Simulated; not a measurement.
# K3W2: one candidate structure, part 2 of 2

Where does K3W2 go from the start given, random cell with space group P6mm (No. 183)?

DFT PBE, scalar-relativistic, plane waves, PAW.

## (3) A loose first relaxation

input.yaml

```yaml
crystal:
  lattice:
    - [5.2600010651, 0.0, 0.0]
    - [-2.6300005326, 4.5552945463, 0.0]
    - [0.0, 0.0, 6.2053357416]
  atoms:
    - { symbol: K, position: [0.5, 0.0, 0.5] }
    - { symbol: K, position: [0.0, 0.5, 0.5] }
    - { symbol: K, position: [0.5, 0.5, 0.5] }
    - { symbol: W, position: [0.6666666667, 0.3333333333, 0.0] }
    - { symbol: W, position: [0.3333333333, 0.6666666667, 0.0] }
basis:
  ecutwfc: 420
kpoints:
  mp_grid: { grid: [6, 6, 4] }
hamiltonian:
  xc: pbe
scf:
  occupations: { method: gaussian, width: 0.1 }
  lower_state_search: "off"
output:
  forces: true
  stress: true
  eigenvalues: true
relax:
  adjacent_minimum: "off"
  f_tol: 0.04
  max_steps: 70
  cell: { stress_tol: 0.4 }
```

Started as:

```
dft run input.yaml --threads 1 --pin off --max-ram 2560MiB --backend cpu --events-out ev --progress --plain --runs-dir out
```

Log, shortened:

```text
Warning: RAYON_NUM_THREADS=1 ignored (pool sized by the plan → 1); use --threads N
[...]
Pseudopotentials: kind: paw
Pseudopotential: K, paw, valence charge 9, recommended cutoff 420 eV (normal), K.paw
Pseudopotential: W, paw, valence charge 14, recommended cutoff 420 eV (normal), W.paw
Functional definition: PBE
[...]
Crystal: 5 atoms, lattice volume = 148.685 Å³
Basis set: ecut = 420 eV, 2967 PW (Γ), exchange–correlation on 72×72×90 points (8 copies of the dense FFT grid, shifted against one another)
Bands: 33, of which v1, the nominal top of the filled ones, is band 28 counted from 1 (27 counted from 0)
Symmetry: 24 space group operations
Space group: P6/mmm (ITA 191), of the structure as read, at distance tolerance 5.3e-5 Å
k-points: 21 of 144
[...]
SCF iter   1: F=—  HF=-25369.700789 eV  |F-HF|=—  |Δ(HF+E_count)|=         —  Δρ=1.14e-2  dr2=3.56e-1  ethr=1.77e-3  ⟨swp⟩=8.8  Hψ=3397  notcnv=0
[...]
--- Stress (GPa, compression-positive) ---
       -0.043940      -0.000000       0.000000
       -0.000000      -0.043940       0.000000
        0.000000       0.000000      -0.264665
  P = ⅓ Tr σ = -0.1175 GPa (-1.175 kbar)
--- Band table (eV; the first three rows and the last of 21) ---
[...]
--- Relaxed structure (1 steps of the walk, 1 accepted, 1 SCFs on fresh bases) ---
  F+E_penalty+E_count = -25369.60125789 eV   max|allowed force component| = 4.811e-17 eV/Å   (the final SCF, on the basis selected at the relaxed cell)
  cell:  # Å, volume = 148.6851 Å³
    - [5.260001065094339, 2.8867539249168544e-11, 0.0]
    - [-2.6300005325721694, 4.555294546290469, 0.0]
    - [0.0, 0.0, 6.2053357416]
  atoms:
    - { symbol: K, position: [0.5, -4.0389678347315804e-28, 0.5000000000000001] }
    - { symbol: K, position: [5.551115123125783e-17, 0.5, 0.5000000000000001] }
    - { symbol: K, position: [0.5000000000000001, 0.5000000000000001, 0.5000000000000001] }
    - { symbol: W, position: [0.666666666666667, 0.33333333333333337, 0.0] }
    - { symbol: W, position: [0.33333333333333337, 0.6666666666666669, 0.0] }
```

Wall time 7.2 s (1 thread of Intel Xeon 6975P-C (Granite Rapids), shared host); peak memory 0.45 GiB.

The steps of the relaxation:

| step | energy from step 1 (eV/cell) | largest force component (eV/Å) | pressure (GPa) | volume (Å³) |
| --- | --- | --- | --- | --- |
| 1 | 0.0000 | 0.0000 | -0.12 | 148.69 |
| 2 | 0.0000 | 0.0000 | -0.12 | 148.69 |

Step 1 is the start. Step 2 repeats the geometry before it on a plane-wave basis chosen anew for that cell, so its energy need not be comparable with the rows above.

|  | before | after | change |
| --- | --- | --- | --- |
| a (Å) | 5.260 | 5.260 | 0.0 % |
| b (Å) | 5.260 | 5.260 | 0.0 % |
| c (Å) | 6.205 | 6.205 | 0.0 % |
| volume (Å³/atom) | 29.74 | 29.74 | 0.0 % |
| shortest distance (Å) | 2.630 | 2.630 | 0.0 % |
| space group (0.01 Å) | P6/mmm | P6/mmm | same |

The run keeps the 24 symmetry operations of the start, so it could not have lowered the symmetry.

## (4) Full relaxation

input.yaml: that of step 3 with these lines changed.

```diff
@@ -3,3 +3,3 @@
     - [5.2600010651, 0.0, 0.0]
-    - [-2.6300005326, 4.5552945463, 0.0]
+    - [-2.6300005325, 4.5552945463, 0.0]
     - [0.0, 0.0, 6.2053357416]
@@ -14,3 +14,3 @@
 kpoints:
-  mp_grid: { grid: [6, 6, 4] }
+  mp_grid: { grid: [12, 12, 6] }
 hamiltonian:
@@ -19,3 +19,2 @@
   occupations: { method: gaussian, width: 0.1 }
-  lower_state_search: "off"
 output:
@@ -26,4 +25,4 @@
   adjacent_minimum: "off"
-  f_tol: 0.04
-  max_steps: 70
-  cell: { stress_tol: 0.4 }
+  f_tol: 0.01
+  max_steps: 80
+  cell: { stress_tol: 0.05 }
```

Started as:

```
dft run input.yaml --threads 1 --pin off --max-ram 2560MiB --backend cpu --events-out ev --progress --plain --runs-dir out
```

Log, shortened:

```text
Warning: RAYON_NUM_THREADS=1 ignored (pool sized by the plan → 1); use --threads N
[...]
[... 4 set-up lines as earlier in the session ...]
[...]
Crystal: 5 atoms, lattice volume = 148.685 Å³
Basis set: ecut = 420 eV, 2967 PW (Γ), exchange–correlation on 72×72×90 points (8 copies of the dense FFT grid, shifted against one another)
Bands: 33, of which v1, the nominal top of the filled ones, is band 28 counted from 1 (27 counted from 0)
[... 2 set-up lines as earlier in the session ...]
k-points: 76 of 864
[...]
SCF iter   1: F=—  HF=-25369.702880 eV  |F-HF|=—  |Δ(HF+E_count)|=         —  Δρ=1.13e-2  dr2=3.50e-1  ethr=1.77e-3  ⟨swp⟩=8.7  Hψ=12519  notcnv=0
[...]
--- Stress (GPa, compression-positive) ---
       -0.016227       0.000000       0.000000
        0.000000      -0.016227       0.000000
        0.000000       0.000000       0.006036
  P = ⅓ Tr σ = -0.0088 GPa (-0.088 kbar)
--- Band table (eV; the first three rows and the last of 76) ---
[...]
--- Relaxed structure (2 steps of the walk, 2 accepted, 1 SCFs on fresh bases) ---
  F+E_penalty+E_count = -25369.60046349 eV   max|allowed force component| = 4.441e-17 eV/Å   (the final SCF, on the basis selected at the relaxed cell)
  cell:  # Å, volume = 148.3893 Å³
    - [5.2580191123190785, -2.8856661974371776e-11, 0.0]
    - [-2.629009556134549, 4.5535781248668545, 0.0]
    - [0.0, 0.0, 6.197659715086508]
  atoms:
    - { symbol: K, position: [0.5, 0.0, 0.5000000000000001] }
    - { symbol: K, position: [-2.7755575615628914e-17, 0.5, 0.5000000000000001] }
    - { symbol: K, position: [0.5000000000000001, 0.5, 0.5000000000000001] }
    - { symbol: W, position: [0.666666666666667, 0.33333333333333337, 0.0] }
    - { symbol: W, position: [0.3333333333333333, 0.6666666666666667, 0.0] }
```

Run time: 34 s. Hardware: 1 thread of Intel Xeon 6975P-C (Granite Rapids), shared host; peak memory 0.6 GiB.

Step by step:

```
step  energy from step 1 (eV/cell)  largest force component (eV/Å)  pressure (GPa)  volume (Å³)
   1                        0.0000                          0.0000           -0.07       148.69
   2                       -0.0001                          0.0000           -0.01       148.39
   3                       -0.0001                          0.0000           -0.01       148.39
```

Step 1 is the start. Step 3 repeats the geometry before it on a plane-wave basis chosen anew for that cell, so its energy need not be comparable with the rows above.

|  | before | after | change |
| --- | --- | --- | --- |
| a (Å) | 5.260 | 5.258 | 0.0 % |
| b (Å) | 5.260 | 5.258 | 0.0 % |
| c (Å) | 6.205 | 6.198 | -0.1 % |
| volume (Å³/atom) | 29.74 | 29.68 | -0.2 % |
| shortest distance (Å) | 2.630 | 2.629 | 0.0 % |
| space group (0.01 Å) | P6/mmm | P6/mmm | same |

Forces and stress were held to the start's 24 operations: a distortion of lower symmetry was not tested.

## (5) Changed: scf.algorithm direct_min, preconditioner none, mixing.algorithm anderson, mixing.beta 0.05

input.yaml

```yaml
crystal:
  lattice:
    - [5.2580191123, 0.0, 0.0]
    - [-2.6290095561, 4.5535781249, 0.0]
    - [0.0, 0.0, 6.1976597151]
  atoms:
    - { symbol: K, position: [0.5, 0.0, 0.5] }
    - { symbol: K, position: [0.0, 0.5, 0.5] }
    - { symbol: K, position: [0.5, 0.5, 0.5] }
    - { symbol: W, position: [0.6666666667, 0.3333333333, 0.0] }
    - { symbol: W, position: [0.3333333333, 0.6666666667, 0.0] }
basis:
  ecutwfc: 420
kpoints:
  mp_grid: { grid: [12, 12, 6] }
hamiltonian:
  xc: pbe
scf:
  occupations: { method: gaussian, width: 0.1 }
  algorithm: direct_min
  mixing: { preconditioner: none, algorithm: anderson, beta: 0.05 }
output:
  forces: true
  eigenvalues: true
  stress: true
```

Started as:

```
dft run input.yaml --threads 1 --pin off --max-ram 2560MiB --backend cpu --events-out ev --progress --plain --runs-dir out
```

Log, shortened:

```text
Warning: RAYON_NUM_THREADS=1 ignored (pool sized by the plan → 1); use --threads N
[...]
[... 4 set-up lines as earlier in the session ...]
[...]
Crystal: 5 atoms, lattice volume = 148.389 Å³
Basis set: ecut = 420 eV, 2955 PW (Γ), exchange–correlation on 72×72×90 points (8 copies of the dense FFT grid, shifted against one another)
Bands: 33, of which v1, the nominal top of the filled ones, is band 28 counted from 1 (27 counted from 0)
[... 2 set-up lines as earlier in the session ...]
k-points: 76 of 864
[...]
SCF iter   1: F=—  HF=-25369.701352 eV  |F-HF|=—  |Δ(HF+E_count)|=         —  Δρ=1.14e-2  dr2=3.66e-1  ethr=1.77e-3  ⟨swp⟩=13.2  Hψ=12300  notcnv=0
[...]
SCF converged after 9 iterations
Stability not checked: this state was not tested for a lower state beside it, because a direct minimisation reached the state, and no test of it is asked (direct_minimisation; see scf.lower_state_search)
Free energy (F): -25369.600463 eV
[...]
E sigma→0 (E₀):  -25369.586811 eV
Entropy (-TS):   -0.027305 eV (-5.461 meV/atom)
Fermi energy:    8.036782 eV
[...]
--- Forces (eV/Å), atoms counted from 1 ---
  atom   1  K     -0.00000000     0.00000000    -0.00000000
  atom   2  K     -0.00000000     0.00000000     0.00000000
  atom   3  K     -0.00000000     0.00000000    -0.00000000
  atom   4  W      0.00000000     0.00000000    -0.00000000
  atom   5  W     -0.00000000    -0.00000000     0.00000000
[...]
--- Stress (GPa, compression-positive) ---
       -0.016274      -0.000000       0.000000
       -0.000000      -0.016274       0.000000
        0.000000       0.000000       0.005993
  P = ⅓ Tr σ = -0.0089 GPa (-0.089 kbar)
--- Band table (eV; the first three rows and the last of 76) ---
[...]
```

It took 53 s on 1 thread of Intel Xeon 6975P-C (Granite Rapids), shared host; peak memory 0.99 GiB.

| run | ending | energy change | pressure (GPa) | gap (eV) | force (eV/Å) | cycles | time |
| --- | --- | --- | --- | --- | --- | --- | --- |
| step 4 | converged | 0 | 0.0 | 0.00 | 0.00 | - | 34 s |
| variant | converged | 0.0 meV/atom | 0.0 | 0.00 | 0.00 | 9 | 53 s |

The changed solver and mixing doesn't alter the result here (within 0.5 meV/atom).

## (6) Results

What follows sums up all 2 parts. Changes of volume or cell count from the first structure of part 1.

Formation energies count from the elements, computed with the same settings in runs not shown here.

| quantity | value |
| --- | --- |
| cell | a = 5.258 Å, b = 5.258 Å, c = 6.198 Å, α = 90.00°, β = 90.00°, γ = 120.00° |
| space group | P6/mmm (No. 191) |
| volume | 29.68 Å³/atom |
| gap on the mesh | none (metal) |
| formation energy from the elements | +2.683 eV/atom |

In words: The structure ended in another space group than at the start: P6mm to P6/mmm. The formation energy of +2.68 eV/atom is positive, so the elements lie lower than this structure; another structure of the compound can lie lower. Spin-orbit coupling is left out for W.
